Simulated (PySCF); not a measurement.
# C2H7AlF2O: NMR shifts at several levels of theory

Aim: compute the NMR shifts of C2H7AlF2O (`FC[O+]([AlH3-])CF`) at several levels, and see how far they spread and what each costs.

Programs: PySCF 2.14.0, with density-fitted response routines of our own. Each step states its level of theory. These are calculated values for one molecule in the gas phase, unless marked as measured. Atoms count from 0, in the outputs and in this text.

## 1. The starting structure

13 atoms, charge 0, multiplicity 1; geometry from: GFN2-xTB. The atoms were then displaced at random by about 0.01 Å, so the start is not that level's minimum.

Bonds of the start (Å): F0–C1 1.35, C1–O2 1.38, O2–Al3 1.96, O2–C4 1.38, C4–F5 1.37, C1–H6 1.10, C1–H7 1.08, Al3–H8 1.61, Al3–H9 1.57, Al3–H10 1.54, C4–H11 1.10, C4–H12 1.11.

## 2. Optimising the geometry at PBE0-D3(BJ)/def2-SVP

Job settings and geometry (Å):

```
{"job": {"xc": "PBE0", "basis": "def2-SVP", "d3": "d3bj", "grid": 1, "shake": 0.01, "kind": "geom"}, "charge": 0, "multiplicity": 1}
F     -1.488620    -1.278920    -1.049320
C     -1.073040    -0.784430     0.136670
O     -0.036390     0.097310    -0.084440
Al     1.661370    -0.548930     0.649750
C     -0.335480     1.278250    -0.736140
F     -1.135240     2.044210     0.072410
H     -0.653550    -1.619790     0.719160
H     -1.901840    -0.293120     0.634320
H      1.130420    -0.652110     2.167790
H      1.683980    -1.896040    -0.152180
H      2.448180     0.692870     0.178100
H      0.613930     1.824160    -0.874730
H     -0.907890     1.119670    -1.671720
```

Started as:

```bash
$ OMP_NUM_THREADS=1 python probes_run.py task.json out
```

One launch serves the whole session: the jobs run in the order shown.

What it wrote:

```text
step   0  E = -596.90326178  max force = 0.031547
step   1  E = -596.91018861  max force = 0.004878
step   2  E = -596.91068910  max force = 0.002757
step   3  E = -596.91079613  max force = 0.000879
step   4  E = -596.91082512  max force = 0.000563
step   5  E = -596.91084834  max force = 0.000716
step   6  E = -596.91086168  max force = 0.000588
step   7  E = -596.91087153  max force = 0.000690
step   8  E = -596.91087750  max force = 0.000490
step   9  E = -596.91088177  max force = 0.000773
step  10  E = -596.91088663  max force = 0.001079
step  11  E = -596.91089747  max force = 0.001132
step  12  E = -596.91091361  max force = 0.001181
step  13  E = -596.91092220  max force = 0.000629
step  14  E = -596.91092335  max force = 0.000400
optimisation converged
```

Run time: 89 s. Hardware: 1 thread of Arm Neoverse V1, shared host; peak memory 0.52 GiB.

Relaxation path:

| step | energy from step 0 (eV) | largest force component (eV/Å) |
| --- | --- | --- |
| 0 | 0.0000 | 1.6222 |
| 1 | -0.1885 | 0.2508 |
| 2 | -0.2021 | 0.1418 |
| 3 | -0.2050 | 0.0452 |
| 4 | -0.2058 | 0.0290 |
| 5 | -0.2064 | 0.0368 |
| 6 | -0.2068 | 0.0302 |
| 7 | -0.2071 | 0.0355 |
| 8 | -0.2072 | 0.0252 |
| 9 | -0.2074 | 0.0397 |
| 10 | -0.2075 | 0.0555 |
| 11 | -0.2078 | 0.0582 |
| 12 | -0.2082 | 0.0607 |
| 13 | -0.2085 | 0.0323 |
| 14 | -0.2085 | 0.0206 |

Close pairs (by a distance rule), those that changed most:

| bond | before (Å) | after (Å) | change (Å) |
| --- | --- | --- | --- |
| O2–Al3 | 1.959 | 2.053 | +0.094 |
| Al3–H10 | 1.544 | 1.601 | +0.057 |
| Al3–H9 | 1.568 | 1.600 | +0.032 |
| C1–O2 | 1.379 | 1.410 | +0.032 |
| O2–C4 | 1.382 | 1.410 | +0.028 |
| C4–F5 | 1.371 | 1.348 | -0.024 |
| C1–H7 | 1.084 | 1.101 | +0.016 |
| Al3–H8 | 1.612 | 1.601 | -0.011 |

The final coordinates are the input of the step that follows.

| at the end point | value |
| --- | --- |
| point group (found at 0.08 Å tolerance) | C1 |
| rotational constants (GHz, main isotopes) | 2.870, 2.120, 1.372 |
| dipole moment (D) | 3.48 |

## 3. Shielding tensors: PBE0/pcSseg-1

Job settings and geometry (Å):

```
{"job": {"kind": "nmr", "xc": "PBE0", "basis": "pcSseg-1", "pop": false}, "charge": 0, "multiplicity": 1}
F     -1.580942    -1.206236    -1.266095
C     -1.200534    -0.821512    -0.034197
O     -0.069175     0.014244    -0.137139
Al     1.680637    -0.518166     0.795904
C     -0.299336     1.284343    -0.704051
F     -0.999410     2.042120     0.162824
H     -0.885996    -1.690469     0.560645
H     -2.019315    -0.264413     0.446672
H      1.181530    -0.503533     2.316771
H      1.857629    -1.953800     0.112729
H      2.525715     0.725986     0.246914
H      0.694327     1.716791    -0.880794
H     -0.879647     1.158014    -1.630574
```

With the program's defaults for keys left out, this is: GIAO PBE0/pcSseg-1 NMR shielding, non-relativistic, gas phase.

What it wrote:

```text
coarse grid: 11400 points
cycle   1  E = -597.0615076122  dE =  5.279e-01  |g| = 7.342e-01  |ddm| = 2.910e+00
cycle   2  E = -597.0024152973  dE =  5.909e-02  |g| = 9.882e-01  |ddm| = 8.257e-01
cycle   3  E = -597.1525642736  dE = -1.501e-01  |g| = 5.326e-02  |ddm| = 4.708e-01
cycle   4  E = -597.1529493435  dE = -3.851e-04  |g| = 2.144e-02  |ddm| = 4.245e-02
cycle   5  E = -597.1530135556  dE = -6.421e-05  |g| = 8.170e-03  |ddm| = 1.503e-02
cycle   6  E = -597.1530236131  dE = -1.006e-05  |g| = 2.333e-03  |ddm| = 5.176e-03
cycle   7  E = -597.1530246777  dE = -1.065e-06  |g| = 2.473e-04  |ddm| = 1.642e-03
final grid: 106328 points
cycle   8  E = -597.2113459370  dE = -2.735e-05  |g| = 1.042e-02  |ddm| = 1.630e-02
cycle   9  E = -597.2113286301  dE =  1.731e-05  |g| = 1.470e-02  |ddm| = 1.131e-02
cycle  10  E = -597.2113642329  dE = -3.560e-05  |g| = 1.062e-03  |ddm| = 6.928e-03
cycle  11  E = -597.2113644615  dE = -2.286e-07  |g| = 2.754e-04  |ddm| = 8.299e-04
cycle  12  E = -597.2113644715  dE = -9.941e-09  |g| = 1.038e-04  |ddm| = 1.796e-04
cycle  13  E = -597.2113644730  dE = -1.494e-09  |g| = 1.375e-05  |ddm| = 5.625e-05
cycle  14  E = -597.2113644730  dE = -3.570e-11  |g| = 2.316e-06  |ddm| = 1.344e-05
converged SCF energy = -597.2113644730

GIAO shielding tensors (ppm)
atom      isotropic    diamagn.    paramagn.     s11        s22        s33       span
  0 F      363.899     471.243    -107.343    255.813    366.559    469.326    213.513
  1 C       85.482     241.169    -155.687     61.776     80.345    114.325     52.550
  2 O      216.880     402.360    -185.479    172.127    210.693    267.821     95.694
  3 Al     390.797     794.716    -403.919    361.374    383.029    427.987     66.613
  4 C       84.014     240.762    -156.748     60.337     80.459    111.247     50.910
  5 F      363.021     471.988    -108.967    252.942    364.484    471.638    218.696
  6 H       25.601      28.580      -2.979     21.053     26.650     29.100      8.046
  7 H       25.678      28.390      -2.712     21.635     26.445     28.953      7.318
  8 H       26.822      29.483      -2.661     23.763     25.971     30.733      6.969
  9 H       26.772      29.539      -2.767     23.531     26.182     30.603      7.072
 10 H       26.978      29.827      -2.849     23.836     26.639     30.460      6.623
 11 H       25.343      28.676      -3.333     21.231     25.826     28.972      7.741
 12 H       25.640      28.140      -2.500     21.383     26.481     29.058      7.675
```

Run time: 13 s. Hardware: 1 thread of Arm Neoverse V1, shared host; peak memory 0.8 GiB.

Shifts follow as δ = σ(reference) − σ, with reference shieldings (ppm) from runs at the same level and on the same kind of geometry: 1H TMS 31.27, 13C TMS 184.4, 19F CFCl3 177.2, 17O H2O 334.6, 27Al AlH4- 489.3. The references are single molecules in the gas phase, so shifts against H2O, NH3, PH3, H3PO4 or CFCl3 are not on the usual liquid scales and can be off by tens of ppm. Shifts against hydride references such as AlH4− lie on their own scale. Atoms listed in one row are averaged.

| atoms | environment | σ (ppm) | δ (ppm) |
| --- | --- | --- | --- |
| C1, C4 | sp3 CH2 bonded to F and O | 84.7 | 99.7 |
| H6, H7, H11, H12 | hydrogen on an sp3 CH2 bonded to F and O | 25.57 | 5.70 |
| H8, H9, H10 | hydrogen on an aluminium bonded to O | 26.86 | 4.41 |
| F0, F5 | fluorine on an sp3 carbon | 363.5 | -186.2 |
| O2 | donor oxygen of a Lewis adduct | 216.9 | 117.7 |
| Al3 | aluminium bonded to O, 3 H | 390.8 | 98.5 |

## 4. Nuclear shieldings: mPW1PW91/pcSseg-1

Settings changed since step 3:

```diff
@@ -1,2 +1,2 @@
-{"job": {"kind": "nmr", "xc": "PBE0", "basis": "pcSseg-1", "pop": false}, "charge": 0, "multiplicity": 1}
+{"job": {"kind": "nmr", "xc": "mPW1PW91", "basis": "pcSseg-1", "pop": false}, "charge": 0, "multiplicity": 1}
 F     -1.580942    -1.206236    -1.266095
```

With the program's defaults for keys left out, this is: GIAO mPW1PW91/pcSseg-1 NMR shielding, non-relativistic, gas phase.

What it wrote:

```text
coarse grid: 11400 points
cycle   1  E = -597.4599211764  dE =  5.276e-01  |g| = 7.557e-01  |ddm| = 2.911e+00
cycle   2  E = -597.3963732178  dE =  6.355e-02  |g| = 1.020e+00  |ddm| = 8.453e-01
cycle   3  E = -597.5555847093  dE = -1.592e-01  |g| = 5.272e-02  |ddm| = 4.841e-01
cycle   4  E = -597.5559650936  dE = -3.804e-04  |g| = 2.151e-02  |ddm| = 4.278e-02
cycle   5  E = -597.5560294355  dE = -6.434e-05  |g| = 8.218e-03  |ddm| = 1.496e-02
cycle   6  E = -597.5560396266  dE = -1.019e-05  |g| = 2.341e-03  |ddm| = 5.188e-03
cycle   7  E = -597.5560406952  dE = -1.069e-06  |g| = 2.502e-04  |ddm| = 1.647e-03
final grid: 106328 points
cycle   8  E = -597.6133585413  dE = -2.883e-05  |g| = 7.535e-03  |ddm| = 1.504e-02
cycle   9  E = -597.6133494149  dE =  9.126e-06  |g| = 1.064e-02  |ddm| = 8.159e-03
cycle  10  E = -597.6133680028  dE = -1.859e-05  |g| = 7.625e-04  |ddm| = 5.027e-03
cycle  11  E = -597.6133681158  dE = -1.130e-07  |g| = 2.359e-04  |ddm| = 6.133e-04
cycle  12  E = -597.6133681236  dE = -7.722e-09  |g| = 8.701e-05  |ddm| = 1.487e-04
cycle  13  E = -597.6133681246  dE = -1.065e-09  |g| = 1.124e-05  |ddm| = 4.963e-05
cycle  14  E = -597.6133681246  dE = -2.365e-11  |g| = 1.920e-06  |ddm| = 1.029e-05
converged SCF energy = -597.6133681246

GIAO shielding tensors (ppm)
atom      isotropic    diamagn.    paramagn.     s11        s22        s33       span
  0 F      363.841     471.417    -107.577    256.115    367.276    468.130    212.015
  1 C       84.697     241.142    -156.445     61.105     79.557    113.428     52.322
  2 O      216.442     402.659    -186.217    171.655    210.258    267.414     95.759
  3 Al     391.778     794.761    -402.983    363.790    384.804    426.739     62.950
  4 C       83.241     240.736    -157.494     59.677     79.674    110.373     50.695
  5 F      362.944     472.160    -109.216    253.149    365.243    470.439    217.290
  6 H       25.651      28.618      -2.967     21.115     26.702     29.138      8.023
  7 H       25.727      28.428      -2.702     21.691     26.490     28.998      7.306
  8 H       26.932      29.575      -2.643     23.886     26.073     30.839      6.953
  9 H       26.879      29.626      -2.746     23.647     26.282     30.709      7.062
 10 H       27.083      29.915      -2.832     23.941     26.740     30.567      6.626
 11 H       25.392      28.708      -3.315     21.287     25.882     29.008      7.722
 12 H       25.689      28.175      -2.485     21.442     26.527     29.098      7.657
```

Wall time 13 s (1 thread of Arm Neoverse V1, shared host); peak memory 0.8 GiB.

This run: δ C1 99.6, F0 -185.5, O2 116.9, Al3 96.2, H6 5.70, H8 4.35 ppm (means over like atoms).

## 5. Shielding tensors: WP04/pcSseg-1

Settings changed since step 4:

```diff
@@ -1,2 +1,2 @@
-{"job": {"kind": "nmr", "xc": "mPW1PW91", "basis": "pcSseg-1", "pop": false}, "charge": 0, "multiplicity": 1}
+{"job": {"kind": "nmr", "xc": "WP04", "basis": "pcSseg-1", "pop": false}, "charge": 0, "multiplicity": 1}
 F     -1.580942    -1.206236    -1.266095
```

Method: GIAO WP04/pcSseg-1 NMR shielding, non-relativistic, gas phase.

What it wrote:

```text
coarse grid: 11400 points
cycle   1  E = -607.2741768510  dE =  4.884e-01  |g| = 1.169e+00  |ddm| = 2.970e+00
cycle   2  E = -607.0052838702  dE =  2.689e-01  |g| = 1.761e+00  |ddm| = 1.371e+00
cycle   3  E = -607.4713533811  dE = -4.661e-01  |g| = 9.148e-02  |ddm| = 8.908e-01
cycle   4  E = -607.4729871421  dE = -1.634e-03  |g| = 2.170e-02  |ddm| = 6.921e-02
cycle   5  E = -607.4730794113  dE = -9.227e-05  |g| = 1.000e-02  |ddm| = 2.051e-02
cycle   6  E = -607.4730971006  dE = -1.769e-05  |g| = 3.835e-03  |ddm| = 7.199e-03
cycle   7  E = -607.4730994141  dE = -2.314e-06  |g| = 3.899e-04  |ddm| = 2.022e-03
final grid: 106328 points
cycle   8  E = -607.5511162991  dE = -4.783e-05  |g| = 9.752e-03  |ddm| = 1.990e-02
cycle   9  E = -607.5510956139  dE =  2.069e-05  |g| = 1.496e-02  |ddm| = 1.105e-02
cycle  10  E = -607.5511327455  dE = -3.713e-05  |g| = 1.086e-03  |ddm| = 6.768e-03
cycle  11  E = -607.5511329845  dE = -2.390e-07  |g| = 3.416e-04  |ddm| = 9.250e-04
cycle  12  E = -607.5511330004  dE = -1.591e-08  |g| = 1.482e-04  |ddm| = 2.205e-04
cycle  13  E = -607.5511330035  dE = -3.078e-09  |g| = 1.664e-05  |ddm| = 7.560e-05
cycle  14  E = -607.5511330035  dE = -5.048e-11  |g| = 3.357e-06  |ddm| = 1.633e-05
converged SCF energy = -607.5511330035

GIAO shielding tensors (ppm)
atom      isotropic    diamagn.    paramagn.     s11        s22        s33       span
  0 F      356.190     474.437    -118.247    250.316    372.442    445.812    195.496
  1 C       70.576     242.167    -171.591     46.184     65.935     99.610     53.426
  2 O      201.777     405.880    -204.103    158.257    197.692    249.384     91.127
  3 Al     407.966     796.465    -388.498    392.314    407.946    423.639     31.324
  4 C       69.269     241.737    -172.467     44.877     65.991     96.940     52.063
  5 F      355.371     475.196    -119.825    247.203    370.861    448.049    200.846
  6 H       25.957      29.152      -3.195     21.664     26.970     29.236      7.571
  7 H       25.996      28.813      -2.817     22.121     26.730     29.136      7.015
  8 H       28.185      30.789      -2.604     25.256     27.248     32.050      6.793
  9 H       28.129      30.795      -2.666     25.011     27.446     31.931      6.921
 10 H       28.326      31.071      -2.745     25.233     27.920     31.825      6.591
 11 H       25.694      29.183      -3.489     21.785     26.202     29.094      7.309
 12 H       25.973      28.477      -2.503     21.912     26.787     29.221      7.309
```

It took 13 s on 1 thread of Arm Neoverse V1, shared host; peak memory 0.8 GiB.

In short: δ C1 102.5, F0 -178.8, O2 115.8, Al3 75.5, H6 5.66, H8 3.35 ppm (means over like atoms).

## 6. Nuclear shieldings: B97-2/pcSseg-1

Settings changed since step 5:

```diff
@@ -1,2 +1,2 @@
-{"job": {"kind": "nmr", "xc": "WP04", "basis": "pcSseg-1", "pop": false}, "charge": 0, "multiplicity": 1}
+{"job": {"kind": "nmr", "xc": "B97-2", "basis": "pcSseg-1", "pop": false}, "charge": 0, "multiplicity": 1}
 F     -1.580942    -1.206236    -1.266095
```

Level: GIAO B97-2/pcSseg-1 NMR shielding, non-relativistic, gas phase.

What it wrote:

```text
coarse grid: 11400 points
cycle   1  E = -597.4343728620  dE =  5.148e-01  |g| = 7.825e-01  |ddm| = 2.919e+00
cycle   2  E = -597.3544382676  dE =  7.993e-02  |g| = 1.086e+00  |ddm| = 8.991e-01
cycle   3  E = -597.5359758267  dE = -1.815e-01  |g| = 5.379e-02  |ddm| = 5.268e-01
cycle   4  E = -597.5363778718  dE = -4.020e-04  |g| = 2.540e-02  |ddm| = 4.580e-02
cycle   5  E = -597.5364671056  dE = -8.923e-05  |g| = 8.897e-03  |ddm| = 1.676e-02
cycle   6  E = -597.5364798179  dE = -1.271e-05  |g| = 2.133e-03  |ddm| = 5.803e-03
cycle   7  E = -597.5364807701  dE = -9.523e-07  |g| = 2.390e-04  |ddm| = 1.604e-03
final grid: 106328 points
cycle   8  E = -597.5866776219  dE = -3.967e-05  |g| = 1.328e-02  |ddm| = 1.852e-02
cycle   9  E = -597.5866431208  dE =  3.450e-05  |g| = 1.975e-02  |ddm| = 1.504e-02
cycle  10  E = -597.5867009041  dE = -5.778e-05  |g| = 1.517e-03  |ddm| = 9.984e-03
cycle  11  E = -597.5867012598  dE = -3.557e-07  |g| = 3.727e-04  |ddm| = 1.104e-03
cycle  12  E = -597.5867012800  dE = -2.016e-08  |g| = 7.054e-05  |ddm| = 2.065e-04
cycle  13  E = -597.5867012807  dE = -7.519e-10  |g| = 2.301e-05  |ddm| = 5.141e-05
converged SCF energy = -597.5867012807

GIAO shielding tensors (ppm)
atom      isotropic    diamagn.    paramagn.     s11        s22        s33       span
  0 F      362.607     471.515    -108.908    256.447    367.355    464.018    207.572
  1 C       85.750     241.240    -155.491     62.086     80.830    114.333     52.247
  2 O      216.590     402.822    -186.232    172.705    211.038    266.026     93.321
  3 Al     403.683     794.781    -391.098    377.941    398.359    434.749     56.808
  4 C       84.362     240.835    -156.473     60.720     80.977    111.389     50.669
  5 F      361.781     472.266    -110.485    253.553    365.388    466.400    212.847
  6 H       25.711      28.743      -3.032     21.192     26.759     29.181      7.990
  7 H       25.777      28.525      -2.748     21.747     26.539     29.044      7.298
  8 H       27.115      29.766      -2.651     24.079     26.250     31.016      6.937
  9 H       27.066      29.817      -2.751     23.848     26.461     30.890      7.042
 10 H       27.267      30.105      -2.838     24.134     26.921     30.747      6.613
 11 H       25.447      28.824      -3.377     21.355     25.938     29.050      7.695
 12 H       25.741      28.262      -2.520     21.501     26.577     29.146      7.645
```

Run time: 12 s. Hardware: 1 thread of Arm Neoverse V1, shared host; peak memory 0.8 GiB.

Key values: δ C1 98.6, F0 -184.1, O2 115.0, Al3 92.1, H6 5.71, H8 4.23 ppm (means over like atoms).

## 7. Nuclear shieldings: BHandHLYP/pcSseg-1

Settings changed since step 6:

```diff
@@ -1,2 +1,2 @@
-{"job": {"kind": "nmr", "xc": "B97-2", "basis": "pcSseg-1", "pop": false}, "charge": 0, "multiplicity": 1}
+{"job": {"kind": "nmr", "xc": "BHandHLYP", "basis": "pcSseg-1", "pop": false}, "charge": 0, "multiplicity": 1}
 F     -1.580942    -1.206236    -1.266095
```

With the program's defaults for keys left out, this is: GIAO BHandHLYP/pcSseg-1 NMR shielding, non-relativistic, gas phase.

What it wrote:

```text
coarse grid: 11400 points
cycle   1  E = -597.3790659576  dE =  5.772e-01  |g| = 7.871e-01  |ddm| = 2.866e+00
cycle   2  E = -597.3929385609  dE = -1.387e-02  |g| = 8.096e-01  |ddm| = 7.645e-01
cycle   3  E = -597.4931085694  dE = -1.002e-01  |g| = 5.422e-02  |ddm| = 3.704e-01
cycle   4  E = -597.4935473719  dE = -4.388e-04  |g| = 2.262e-02  |ddm| = 4.514e-02
cycle   5  E = -597.4936384448  dE = -9.107e-05  |g| = 5.507e-03  |ddm| = 1.714e-02
cycle   6  E = -597.4936430134  dE = -4.569e-06  |g| = 2.211e-03  |ddm| = 3.885e-03
final grid: 106328 points
cycle   7  E = -597.5324766138  dE = -1.421e-05  |g| = 3.889e-03  |ddm| = 9.000e-03
cycle   8  E = -597.5324763964  dE =  2.174e-07  |g| = 4.271e-03  |ddm| = 4.012e-03
cycle   9  E = -597.5324792053  dE = -2.809e-06  |g| = 3.201e-04  |ddm| = 2.010e-03
cycle  10  E = -597.5324792211  dE = -1.577e-08  |g| = 1.200e-04  |ddm| = 2.291e-04
cycle  11  E = -597.5324792236  dE = -2.498e-09  |g| = 3.832e-05  |ddm| = 7.561e-05
cycle  12  E = -597.5324792238  dE = -2.392e-10  |g| = 4.256e-06  |ddm| = 2.229e-05
converged SCF energy = -597.5324792238

GIAO shielding tensors (ppm)
atom      isotropic    diamagn.    paramagn.     s11        s22        s33       span
  0 F      375.255     472.067     -96.813    267.983    381.221    476.560    208.577
  1 C       88.140     239.534    -151.394     68.045     81.500    114.874     46.830
  2 O      224.612     404.020    -179.408    177.668    217.216    278.951    101.284
  3 Al     406.458     793.596    -387.137    383.941    403.166    432.268     48.327
  4 C       86.753     239.112    -152.358     66.753     81.511    111.996     45.243
  5 F      374.320     472.781     -98.461    264.644    379.171    479.145    214.501
  6 H       25.856      28.503      -2.647     21.296     26.741     29.530      8.234
  7 H       25.955      28.341      -2.386     21.915     26.615     29.334      7.419
  8 H       27.295      29.724      -2.428     24.253     26.352     31.281      7.028
  9 H       27.243      29.779      -2.536     24.012     26.559     31.158      7.146
 10 H       27.447      30.069      -2.622     24.297     27.043     31.001      6.704
 11 H       25.594      28.549      -2.955     21.430     25.960     29.394      7.964
 12 H       25.932      28.087      -2.155     21.676     26.686     29.434      7.759
```

It took 12 s on 1 thread of Arm Neoverse V1, shared host; peak memory 0.8 GiB.

Key values: δ C1 96.5, F0 -170.5, O2 110.2, Al3 87.8, H6 5.61, H8 4.11 ppm (means over like atoms).

[end of part 1 of 2]
